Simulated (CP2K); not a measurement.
# CH5ClNSi (SMILES C[N][SiH2]Cl): PM3

What is the energy difference between two shapes of CH5ClNSi at PM3? 

The results are computed with CP2K 2026.2.

5 further runs of the same task are left out: 1 that didn't finish, 4 set aside as unsound or not needed.

**1. The molecule**

CH5ClNSi: 9 atoms, total charge 0, spin state doublet. As SMILES, `C[N][SiH2]Cl`. The shape is that of a PBE0-D4/def2-TZVP optimisation. This is one conformer, not always the lowest.

Bond lengths: C1–N2 1.421 Å, N2–Si3 1.730 Å, Si3–Cl4 2.044 Å, C1–H5 1.100 Å, C1–H6 1.103 Å, C1–H7 1.095 Å, Si3–H8 1.485 Å, Si3–H9 1.486 Å. Some angles: C1–N2–Si3 121.0°, N2–Si3–Cl4 109.2°, N2–C1–H5 115.6°, N2–C1–H6 107.9°, N2–C1–H7 110.9°, N2–Si3–H8 109.2°, N2–Si3–H9 111.6°, Cl4–Si3–H8 108.1°, Cl4–Si3–H9 107.8°, H5–C1–H6 106.4°.

**2. The energy at PM3**

The input, gas.inp:

```
&GLOBAL
  PROJECT gas
  RUN_TYPE ENERGY
  PRINT_LEVEL MEDIUM
&END GLOBAL

&FORCE_EVAL
  METHOD QS
  &DFT
    CHARGE 0
    MULTIPLICITY 2
    LSD T
    &QS
      METHOD PM3
      EPS_DEFAULT 1.0E-10
      &SE
        &COULOMB
          CUTOFF [angstrom] 50
          RC_RANGE [angstrom] 0
        &END COULOMB
        &EXCHANGE
          CUTOFF [angstrom] 50
          RC_RANGE [angstrom] 0
        &END EXCHANGE
      &END SE
    &END QS
    &POISSON
      PERIODIC NONE
      POISSON_SOLVER ANALYTIC
    &END POISSON
    &SCF
      SCF_GUESS ATOMIC
      EPS_SCF 1.0E-07
      MAX_SCF 150
      ADDED_MOS 2
      &DIAGONALIZATION
        ALGORITHM STANDARD
      &END DIAGONALIZATION
      &MIXING
        METHOD DIRECT_P_MIXING
        ALPHA 0.4
      &END MIXING
    &END SCF
    &PRINT
      &MOMENTS
        PERIODIC F
        REFERENCE COM
        MAX_MOMENT 1
      &END MOMENTS
      &MO ON
        ENERGIES T
        OCCUPATION_NUMBERS T
        NDIGITS 6
        &EACH
          QS_SCF 0
        &END EACH
        ADD_LAST NUMERIC
      &END MO
      &HIRSHFELD OFF
      &END HIRSHFELD
    &END PRINT
  &END DFT
  &SUBSYS
    &CELL
      ABC [angstrom] 11.2 13 10.4
      PERIODIC NONE
    &END CELL
    &COORD
      C      0.493800     1.341500     0.140500
      N      0.628800    -0.021000     0.521800
      Si    -0.415600    -1.237400    -0.129200
      Cl     0.319500    -3.082500     0.354500
      H      0.134300     1.514200    -0.884300
      H     -0.244700     1.810000     0.812700
      H      1.430900     1.885400     0.295300
      H     -1.762400    -1.101400     0.482200
      H     -0.495900    -1.155200    -1.610700
    &END COORD
    &TOPOLOGY
      &CENTER_COORDINATES
      &END CENTER_COORDINATES
    &END TOPOLOGY
  &END SUBSYS
&END FORCE_EVAL
```

The run is started by

```console
$ OMP_NUM_THREADS=1 cp2k.psmp gas.inp > gas.out
```

The log of the run:

```text
CP2K| version string:                                       CP2K version 2026.2
[...]
 GLOBAL| Method name                                                        CP2K
[...]
 GLOBAL| Run type                                                         ENERGY
[...]
                             - Atoms:                                          9
[...]
                             - Spherical basis functions:                     21
[...]
 Number of electrons:                                                         13
[...]
     1 P_Mix/Diag. 0.40E+00    0.0     0.39481855       -22.4620966283 -2.25E+01
[...]
    66 DIIS/Diag.  0.88E-07    0.0     0.00000010       -27.4806269927 -7.82E-14
  *** SCF run converged in    66 steps ***
  Core-core repulsion energy [eV]:                           1299.79544260759417
  Core Hamiltonian energy [eV]:                             -1120.36356857434316
  Two-electron integral energy [eV]:                        -1854.43552750140339
  Electronic energy [eV]:                                   -2047.58133232504520
  Total energy [eV]:                                         -747.78588971745069
  Atomic reference energy [eV]:                               746.75823614592207
  Heat of formation [kcal/mol]:                               -23.69825621846498
[...]
 SE_DIPOLE| Moment [Debye]          1.86970728      -2.74090842       1.40413356
 SE_DIPOLE| Derivative [a.u.]       0.00000000       0.00000000       0.00000000
 ENERGY| Total FORCE_EVAL ( QS ) energy [hartree]            -27.480626992709141
[...]
```

It took 0.32 s on 1 thread of Arm Neoverse V2, shared host.

**3. The distorted shape, same level**

The input, mol.inp:

```
&GLOBAL
 PROJECT_NAME mol
 RUN_TYPE ENERGY
 PRINT_LEVEL MEDIUM
&END GLOBAL

&FORCE_EVAL
 METHOD Quickstep
 &DFT
  CHARGE 0
  MULTIPLICITY 2
  UNRESTRICTED_KOHN_SHAM T
  &QS
   METHOD PM3
   EPS_DEFAULT 1.0E-10
   &SE
    &COULOMB
     CUTOFF [angstrom] 50
     RC_RANGE [angstrom] 0
    &END COULOMB
    &EXCHANGE
     CUTOFF [angstrom] 50
     RC_RANGE [angstrom] 0
    &END EXCHANGE
   &END SE
  &END QS
  &POISSON
   PERIODIC NONE
   POISSON_SOLVER ANALYTIC
  &END POISSON
  &SCF
   SCF_GUESS ATOMIC
   EPS_SCF 1.0E-07
   MAX_SCF 150
   ADDED_MOS 2
   &DIAGONALIZATION
    ALGORITHM STANDARD
   &END DIAGONALIZATION
   &MIXING
    METHOD DIRECT_P_MIXING
    ALPHA 0.4
   &END MIXING
  &END SCF
  &PRINT
   &MOMENTS
    PERIODIC F
    REFERENCE COM
    MAX_MOMENT 1
   &END MOMENTS
   &MO ON
    ENERGIES T
    OCCUPATION_NUMBERS T
    NDIGITS 6
    &EACH
     QS_SCF 0
    &END EACH
    ADD_LAST NUMERIC
   &END MO
   &HIRSHFELD OFF
   &END HIRSHFELD
  &END PRINT
 &END DFT
 &SUBSYS
  &CELL
   ABC [angstrom] 11.2 12.9 10.4
   PERIODIC NONE
  &END CELL
  &COORD
   C      0.433216     1.369172     0.107305
   N      0.599557    -0.057315     0.486412
   Si    -0.383841    -1.321938    -0.195821
   Cl     0.348880    -3.080530     0.318896
   H      0.153764     1.572518    -0.861778
   H     -0.352793     1.782712     0.813494
   H      1.396060     1.837538     0.279114
   H     -1.788265    -1.058811     0.433036
   H     -0.486377    -1.048745    -1.621601
  &END COORD
  &TOPOLOGY
   &CENTER_COORDINATES
   &END CENTER_COORDINATES
  &END TOPOLOGY
 &END SUBSYS
&END FORCE_EVAL
```

The run is started by

```console
$ OMP_NUM_THREADS=1 cp2k.psmp -i mol.inp > mol.out 2>&1
```

The log of the run:

```text
CP2K| version string:                                       CP2K version 2026.2
[...]
 GLOBAL| Method name                                                        CP2K
[...]
 GLOBAL| Run type                                                         ENERGY
[...]
                             - Atoms:                                          9
[...]
                             - Spherical basis functions:                     21
[...]
 Number of electrons:                                                         13
[...]
     1 P_Mix/Diag. 0.40E+00    0.0     0.39266838       -22.4734317021 -2.25E+01
[...]
    60 DIIS/Diag.  0.88E-07    0.0     0.00000010       -27.4678438265 -4.97E-14
  *** SCF run converged in    60 steps ***
  Core-core repulsion energy [eV]:                           1298.54551723783948
  Core Hamiltonian energy [eV]:                             -1119.30967536009575
  Two-electron integral energy [eV]:                        -1853.34776790302953
  Electronic energy [eV]:                                   -2045.98355931161041
  Total energy [eV]:                                         -747.43804207377093
  Atomic reference energy [eV]:                               746.75823614592207
  Heat of formation [kcal/mol]:                               -15.67669835762784
[...]
 SE_DIPOLE| Moment [Debye]          1.78457849      -1.98298457       1.55227901
 SE_DIPOLE| Derivative [a.u.]       0.00000000       0.00000000       0.00000000
 ENERGY| Total FORCE_EVAL ( QS ) energy [hartree]            -27.467843826461021
[...]
```

Wall time 0.32 s (1 thread of Arm Neoverse V2, shared host).

**4. Results**

At PM3:

```
                                           quantity           value
                          first shape: total energy    -27.48063 Eh
                         first shape: dipole moment          3.60 D
    first shape: HOMO energy (highest over α and β)        -9.33 eV
     first shape: LUMO energy (lowest over α and β)        -0.25 eV
                     first shape: heat of formation  -23.7 kcal/mol
                      distorted shape: total energy    -27.46784 Eh
                     distorted shape: dipole moment          3.09 D
distorted shape: HOMO energy (highest over α and β)        -9.23 eV
 distorted shape: LUMO energy (lowest over α and β)        -0.29 eV
                 distorted shape: heat of formation  -15.7 kcal/mol
             energy change with the atoms displaced        0.348 eV
```

In words: With the atoms displaced the energy rises by 0.35 eV (33.6 kJ/mol). The first shape isn't relaxed at this level, so the change isn't measured from a minimum.
